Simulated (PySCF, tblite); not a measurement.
# C₃H₇B₂FO: geometry, infrared bands and NMR shifts

What infrared bands and NMR shifts should C₃H₇B₂FO (`BOB[C@@H]1C[C@H]1F`) show?

Programs: tblite 0.8.0 and PySCF 2.14.0, with density-fitted response routines of our own. Each step states its level of theory. These are calculated values for one molecule in the gas phase, unless marked as measured. Atoms are numbered from 0 throughout.

### Step 1. The starting structure

14 atoms, charge 0, multiplicity 1; geometry from: force field or distance geometry start.

Bonds of the start (Å): B0–O1 1.49, O1–B2 1.47, B2–C3 1.60, C3–C4 1.52, C4–C5 1.51, C5–F6 1.37, C5–C3 1.53, B0–H7 1.20, B0–H8 1.19, B2–H9 1.17, C3–H10 1.10, C4–H11 1.12, C4–H12 1.11, C5–H13 1.11.

### Step 2. Geometry optimisation with GFN2-xTB

Job settings and geometry (Å):

```
{"job": {"kind": "relax", "xc": "GFN2-xTB", "basis": "xTB"}, "charge": 0, "multiplicity": 1}
B      2.539900     0.296800    -0.950800
O      1.353100     0.751200    -1.721100
B      0.311100    -0.233700    -1.405800
C     -1.011100     0.240400    -0.645100
C     -0.861700     0.589400     0.827900
C     -1.516400    -0.715100     0.436000
F     -2.851700    -0.774000     0.716500
H      2.965100     1.096700    -0.167000
H      2.564900    -0.840800    -0.610300
H      0.650900    -1.340900    -1.246100
H     -1.831500     0.657200    -1.243800
H     -1.525900     1.396500     1.216900
H      0.169200     0.545200     1.228800
H     -0.956500    -1.669300     0.566600
```

Started as:

```bash
OMP_NUM_THREADS=1 python probes_run.py task.json out
```

The driver reads the jobs from task.json and runs them one after another.

What it wrote:

```text
step      E/eV     max force
  0    -578.23686    3.931
  1    -578.70277    2.195
  2    -578.92200    2.201
  3    -579.00940    0.933
  4    -579.10016    0.701
  5    -579.16161    0.812
  6    -579.21613    0.748
  7    -579.25579    0.722
  8    -579.30377    0.813
  9    -579.34451    0.619
 10    -579.37739    0.548
 11    -579.41258    0.530
 12    -579.44821    0.451
 13    -579.48916    0.606
 14    -579.54357    0.604
 15    -579.60848    0.769
 16    -579.67728    0.834
 17    -579.76402    1.089
 18    -579.75338    1.139
 19    -579.87398    1.046
 20    -579.92960    0.628
 21    -580.01122    0.455
 22    -580.05249    0.627
 23    -580.10550    0.813
 24    -580.16629    0.765
 25    -580.20562    0.645
 26    -580.22835    0.599
 27    -580.24490    0.333
 28    -580.25316    0.341
 29    -580.25871    0.146
 30    -580.26073    0.123
 31    -580.26301    0.115
 32    -580.26557    0.144
 33    -580.26884    0.154
 34    -580.27205    0.141
 35    -580.27485    0.114
 36    -580.27706    0.105
 37    -580.27890    0.108
 38    -580.28064    0.102
 39    -580.28229    0.109
 40    -580.28391    0.105
 41    -580.28564    0.101
 42    -580.28749    0.118
 43    -580.28937    0.138
 44    -580.29106    0.144
 45    -580.29253    0.130
 46    -580.29396    0.103
 47    -580.29542    0.095
 48    -580.29678    0.090
 49    -580.29807    0.109
 50    -580.29942    0.126
 51    -580.30081    0.103
 52    -580.30198    0.062
 53    -580.30279    0.059
 54    -580.30346    0.061
 55    -580.30433    0.065
 56    -580.30549    0.088
 57    -580.30667    0.087
 58    -580.30766    0.081
 59    -580.30856    0.070
 60    -580.30943    0.064
 61    -580.31030    0.090
 62    -580.31121    0.092
 63    -580.31201    0.090
 64    -580.31265    0.083
 65    -580.31313    0.058
 66    -580.31347    0.046
 67    -580.31381    0.051
 68    -580.31425    0.062
 69    -580.31476    0.069
 70    -580.31545    0.064
 71    -580.31642    0.068
 72    -580.31762    0.085
 73    -580.31913    0.087
 74    -580.32106    0.118
 75    -580.32316    0.125
 76    -580.32494    0.089
 77    -580.32624    0.090
 78    -580.32726    0.071
 79    -580.32810    0.071
 80    -580.32865    0.134
 81    -580.32941    0.089
 82    -580.33038    0.046
 83    -580.33168    0.060
 84    -580.33238    0.077
 85    -580.33312    0.075
 86    -580.33391    0.069
 87    -580.33467    0.061
 88    -580.33514    0.066
 89    -580.33575    0.057
 90    -580.33639    0.066
 91    -580.33711    0.073
 92    -580.33801    0.081
 93    -580.33911    0.080
 94    -580.34023    0.064
 95    -580.34123    0.066
 96    -580.34186    0.058
 97    -580.34222    0.047
 98    -580.34255    0.056
 99    -580.34290    0.050
100    -580.34333    0.050
101    -580.34385    0.054
102    -580.34449    0.061
103    -580.34589    0.086
104    -580.34779    0.114
105    -580.34974    0.130
106    -580.35124    0.117
107    -580.35270    0.120
108    -580.35430    0.134
109    -580.35633    0.113
110    -580.35741    0.159
111    -580.35898    0.113
112    -580.36007    0.073
113    -580.36151    0.067
114    -580.36272    0.079
115    -580.36345    0.044
116    -580.36368    0.050
117    -580.36384    0.030
118    -580.36387    0.024
119    -580.36394    0.021
120    -580.36397    0.010
121    -580.36399    0.010
122    -580.36400    0.008
```

Step by step: (not every step is listed)

| step | energy from step 0 (eV) | largest force (eV/Å) |
| --- | --- | --- |
| 0 | 0.0000 | 3.9308 |
| 1 | -0.4659 | 2.1949 |
| 2 | -0.6851 | 2.2006 |
| 3 | -0.7725 | 0.9330 |
| 4 | -0.8633 | 0.7007 |
| 5 | -0.9248 | 0.8117 |
| 6 | -0.9793 | 0.7481 |
| 7 | -1.0189 | 0.7220 |
| 8 | -1.0669 | 0.8131 |
| 18 | -1.5165 | 1.1395 |
| 28 | -2.0163 | 0.3411 |
| 38 | -2.0438 | 0.1018 |
| 48 | -2.0599 | 0.0904 |
| 58 | -2.0708 | 0.0811 |
| 68 | -2.0774 | 0.0617 |
| 78 | -2.0904 | 0.0709 |
| 88 | -2.0983 | 0.0665 |
| 98 | -2.1057 | 0.0562 |
| 108 | -2.1174 | 0.1338 |
| 117 | -2.1270 | 0.0298 |
| 118 | -2.1270 | 0.0239 |
| 119 | -2.1271 | 0.0206 |
| 120 | -2.1271 | 0.0103 |
| 121 | -2.1271 | 0.0099 |
| 122 | -2.1271 | 0.0079 |

Distances of close pairs at the start and the end, largest changes first:

| bond | before (Å) | after (Å) | change (Å) |
| --- | --- | --- | --- |
| B0–O1 | 1.486 | 1.296 | -0.190 |
| O1–B2 | 1.468 | 1.301 | -0.167 |
| C4–H11 | 1.115 | 1.079 | -0.036 |
| C5–H13 | 1.114 | 1.083 | -0.031 |
| C4–C5 | 1.511 | 1.482 | -0.030 |
| C4–H12 | 1.107 | 1.080 | -0.027 |
| C3–C5 | 1.529 | 1.506 | -0.023 |
| B2–C3 | 1.597 | 1.578 | -0.019 |

The next job starts from the end point, and lists it.

### Step 3. Vibrational analysis with GFN2-xTB

Job settings and geometry (Å):

```
{"job": {"kind": "ir", "xc": "GFN2-xTB", "basis": "xTB"}, "charge": 0, "multiplicity": 1}
B      2.491311    -0.121889    -0.462622
O      1.341197    -0.097356    -1.059935
B      0.158147    -0.062110    -1.599037
C     -1.114000     0.090895    -0.678186
C     -1.032954     0.842645     0.640833
C     -1.161199    -0.633447     0.641538
F     -2.351764    -1.177655     1.027735
H      3.074352     0.888295    -0.281533
H      2.944327    -1.154525    -0.114101
H      0.049756    -0.149814    -2.769953
H     -2.078721     0.159590    -1.166168
H     -1.893026     1.421577     0.940972
H     -0.082856     1.266706     0.929376
H     -0.345249    -1.273386     0.953865
```

What it wrote:

```text
mode    cm-1     km/mol
  1      46.4      1.53
  2      93.0      1.02
  3     167.0      1.77
  4     202.9      0.16
  5     224.3      1.38
  6     337.5      6.20
  7     401.5      3.57
  8     444.7      6.31
  9     574.0     13.04
 10     757.2     51.62
 11     798.2     10.70
 12     838.7     20.78
 13     882.6    100.97
 14     913.2     19.07
 15     949.4     45.28
 16     957.1     26.62
 17     981.2     49.18
 18    1008.4      5.70
 19    1045.2      9.52
 20    1068.4      8.46
 21    1083.0      4.79
 22    1141.3     97.73
 23    1157.0     79.99
 24    1231.3      3.37
 25    1255.7     22.51
 26    1258.2      6.78
 27    1371.6     75.04
 28    1449.4     43.68
 29    1620.6    266.61
 30    2537.9    180.96
 31    2546.3    171.51
 32    2553.5    135.94
 33    3042.3     17.51
 34    3062.3     25.77
 35    3086.7     18.62
 36    3107.3     21.54
```

Which atoms move in the most intense modes:

| cm⁻¹ | km/mol | atoms |
| --- | --- | --- |
| 883 | 101.0 | H7 36 %, H8 36 %, B0 26 % |
| 1141 | 97.7 | C5 29 %, H13 15 %, H10 14 %, F6 12 % |
| 1157 | 80.0 | B2 20 %, H7 19 %, H8 19 %, H9 18 % |
| 1372 | 75.0 | C5 28 %, H11 20 %, H12 19 %, C3 19 % |
| 1621 | 266.6 | O1 58 %, B0 21 %, B2 20 % |
| 2538 | 181.0 | H7 51 %, H8 44 % |
| 2546 | 171.5 | H8 48 %, H7 41 %, B0 11 % |
| 2554 | 135.9 | H9 91 % |

### Step 4. NMR shieldings: PBE0/pcSseg-1

Settings changed since step 3:

```diff
@@ -1,2 +1,2 @@
-{"job": {"kind": "ir", "xc": "GFN2-xTB", "basis": "xTB"}, "charge": 0, "multiplicity": 1}
+{"job": {"kind": "nmr", "xc": "PBE0", "basis": "pcSseg-1"}, "charge": 0, "multiplicity": 1}
 B      2.491311    -0.121889    -0.462622
```

With the program's defaults for keys left out, this is: GIAO PBE0/pcSseg-1 NMR shielding, non-relativistic, gas phase.

What it wrote:

```text
coarse grid: 11944 points
cycle   1  E = -342.7529244348  dE =  1.017e+00  |g| = 7.092e-01  |ddm| = 3.169e+00
cycle   2  E = -342.6414749279  dE =  1.114e-01  |g| = 1.076e+00  |ddm| = 1.027e+00
cycle   3  E = -342.8404907230  dE = -1.990e-01  |g| = 1.083e-01  |ddm| = 6.555e-01
cycle   4  E = -342.8424665389  dE = -1.976e-03  |g| = 4.611e-02  |ddm| = 9.230e-02
cycle   5  E = -342.8428421687  dE = -3.756e-04  |g| = 7.119e-03  |ddm| = 2.977e-02
cycle   6  E = -342.8428495263  dE = -7.358e-06  |g| = 3.552e-03  |ddm| = 7.038e-03
cycle   7  E = -342.8428521358  dE = -2.609e-06  |g| = 4.649e-04  |ddm| = 2.779e-03
final grid: 116456 points
cycle   8  E = -342.9008203184  dE = -5.324e-05  |g| = 1.129e-02  |ddm| = 2.841e-02
cycle   9  E = -342.9007914320  dE =  2.889e-05  |g| = 1.727e-02  |ddm| = 1.672e-02
cycle  10  E = -342.9008460364  dE = -5.460e-05  |g| = 1.201e-03  |ddm| = 9.808e-03
cycle  11  E = -342.9008463619  dE = -3.255e-07  |g| = 3.493e-04  |ddm| = 1.254e-03
cycle  12  E = -342.9008463832  dE = -2.137e-08  |g| = 1.203e-04  |ddm| = 3.018e-04
cycle  13  E = -342.9008463855  dE = -2.315e-09  |g| = 4.469e-05  |ddm| = 8.534e-05
cycle  14  E = -342.9008463859  dE = -3.183e-10  |g| = 6.524e-06  |ddm| = 3.494e-05
converged SCF energy = -342.9008463859

GIAO shielding tensors (ppm)
atom      isotropic    diamagn.    paramagn.     s11        s22        s33       span
  0 B       60.484     196.314    -135.831     14.202     55.504    111.746     97.544
  1 O       23.588     389.511    -365.923   -122.480     70.789    122.456    244.936
  2 B       59.485     194.324    -134.839      4.025     66.917    107.513    103.488
  3 C      173.225     257.468     -84.243    134.539    169.692    215.444     80.904
  4 C      174.227     252.865     -78.638    150.091    169.058    203.532     53.441
  5 C      110.403     248.619    -138.215     53.808     83.752    193.650    139.842
  6 F      397.127     468.848     -71.721    347.625    394.536    449.220    101.595
  7 H       26.423      29.958      -3.535     25.492     26.078     27.700      2.208
  8 H       26.448      30.157      -3.709     25.528     26.154     27.663      2.135
  9 H       25.842      28.472      -2.630     23.433     24.426     29.667      6.234
 10 H       30.602      31.601      -0.999     25.123     28.184     38.498     13.375
 11 H       30.391      30.232       0.159     24.968     27.278     38.928     13.960
 12 H       31.052      32.511      -1.459     25.288     28.382     39.486     14.199
 13 H       27.120      31.800      -4.680     21.629     27.644     32.087     10.459
```

It took 30 s on 1 thread of Arm Neoverse N1, shared host; peak memory 0.72 GiB.

Shifts follow as δ = σ(reference) − σ, with reference shieldings (ppm) from runs at the same level and on the same kind of geometry: 1H TMS 31.72, 13C TMS 186.9, 19F CFCl3 170.9, 17O H2O 336.1, 11B BF3·OEt2 100.1. The references are single molecules in the gas phase, so shifts against H2O, NH3, PH3, H3PO4 or CFCl3 are not on the usual liquid scales and can be off by tens of ppm. Atoms listed in one row are averaged.

| atoms | environment | σ (ppm) | δ (ppm) | δ scaled to CDCl3 |
| --- | --- | --- | --- | --- |
| C5 | three-membered-ring carbon bearing a halogen | 110.4 | 76.5 | 72.8 |
| C3 | three-membered-ring carbon | 173.2 | 13.7 | 11.5 |
| C4 | three-membered-ring carbon | 174.2 | 12.7 | 10.5 |
| H9 | hydrogen on a boron bonded to C, O | 25.84 | 5.87 | – |
| H7, H8 | hydrogen on a boron bonded to O | 26.44 | 5.28 | – |
| H13 | hydrogen on a three-membered-ring carbon bearing a halogen | 27.12 | 4.60 | 4.44 |
| H11 | hydrogen on a three-membered-ring carbon | 30.39 | 1.33 | 1.35 |
| H10 | hydrogen on a three-membered-ring carbon | 30.60 | 1.12 | 1.16 |
| H12 | hydrogen on a three-membered-ring carbon | 31.05 | 0.67 | 0.73 |
| B2 | boron bonded to C, O, H | 59.5 | 40.6 | – |
| B0 | boron bonded to O, 2 H | 60.5 | 39.6 | – |
| O1 | oxygen bonded to 2 B | 23.6 | 312.5 | – |
| F6 | fluorine on an sp3 carbon | 397.1 | -226.2 | – |

The scaled column applies a straight-line fit of computed shieldings to shifts measured in CDCl3, and one for carbons that bear F (root-mean-square error 0.16 ppm for H, 1.9 ppm for C).

The run also stored atomic charges by several schemes (e):

| atoms | Mulliken | IAO | Hirshfeld | ESP fit |
| --- | --- | --- | --- | --- |
| B0 | 0.23 | 0.15 | 0.19 | 0.29 |
| O1 | -0.33 | -0.31 | -0.14 | -0.07 |
| B2 | 0.44 | 0.27 | 0.21 | 0.13 |
| C3 | -0.46 | -0.31 | -0.13 | -0.15 |
| C4 | -0.20 | -0.30 | -0.09 | -0.35 |
| C5 | 0.21 | 0.18 | 0.05 | 0.12 |
| F6 | -0.31 | -0.31 | -0.11 | -0.21 |

Mayer bond orders: B0–O1 1.22, O1–B2 1.16, B2–C3 0.94, C3–C4 0.92, C4–C5 0.97, C5–F6 0.92, C5–C3 0.92.

Ring of atoms C3, C4, C5: NICS(0) -40.1, NICS(1) -8.2, NICS(1)zz -21.3 ppm (means of both faces; NICS(1) differs between them: -10.0 and -6.4).

The two faces differ (NICS(1)zz -16.3 and -26.3 ppm).

In rings of three or four atoms NICS is ruled by the nearby σ bonds, so it says little on aromaticity.

### Step 5. What came out

```
                                                              quantity                                   value
                             strongest single infrared mode (GFN2-xTB)                   1621 cm⁻¹, 267 km/mol
                                          zero-point energy (GFN2-xTB)                           63.2 kcal/mol
                                13C shifts against TMS (PBE0/pcSseg-1)                    76.5, 13.7, 12.7 ppm
1H shifts against TMS (PBE0/pcSseg-1, means over atoms taken as alike)  5.87, 5.28, 4.60, 1.33, 1.12, 0.67 ppm
                           11B shifts against BF3·OEt2 (PBE0/pcSseg-1)                          40.6, 39.6 ppm
                                17O shifts against H2O (PBE0/pcSseg-1)                               312.5 ppm
                              19F shifts against CFCl3 (PBE0/pcSseg-1)                              -226.2 ppm
```

Over 122 steps the energy fell by 2.127 eV; of the close pairs, B0–O1 changed most, 1.486 to 1.296 Å. All 36 modes are real, so the xTB geometry is a minimum. The strongest single mode, at 1621 cm⁻¹, moves mainly O1. Unscaled tight-binding wavenumbers are off by several per cent, some by more. Its intensities can rank the bands wrongly. The most deshielded carbon is C5 (three-membered-ring carbon bearing a halogen), at 76.5 ppm: pulled downfield by the heteroatom. At PBE0/pcSseg-1: Shielding is most anisotropic at O1 (span 245 ppm, paramagnetic term -366 ppm).
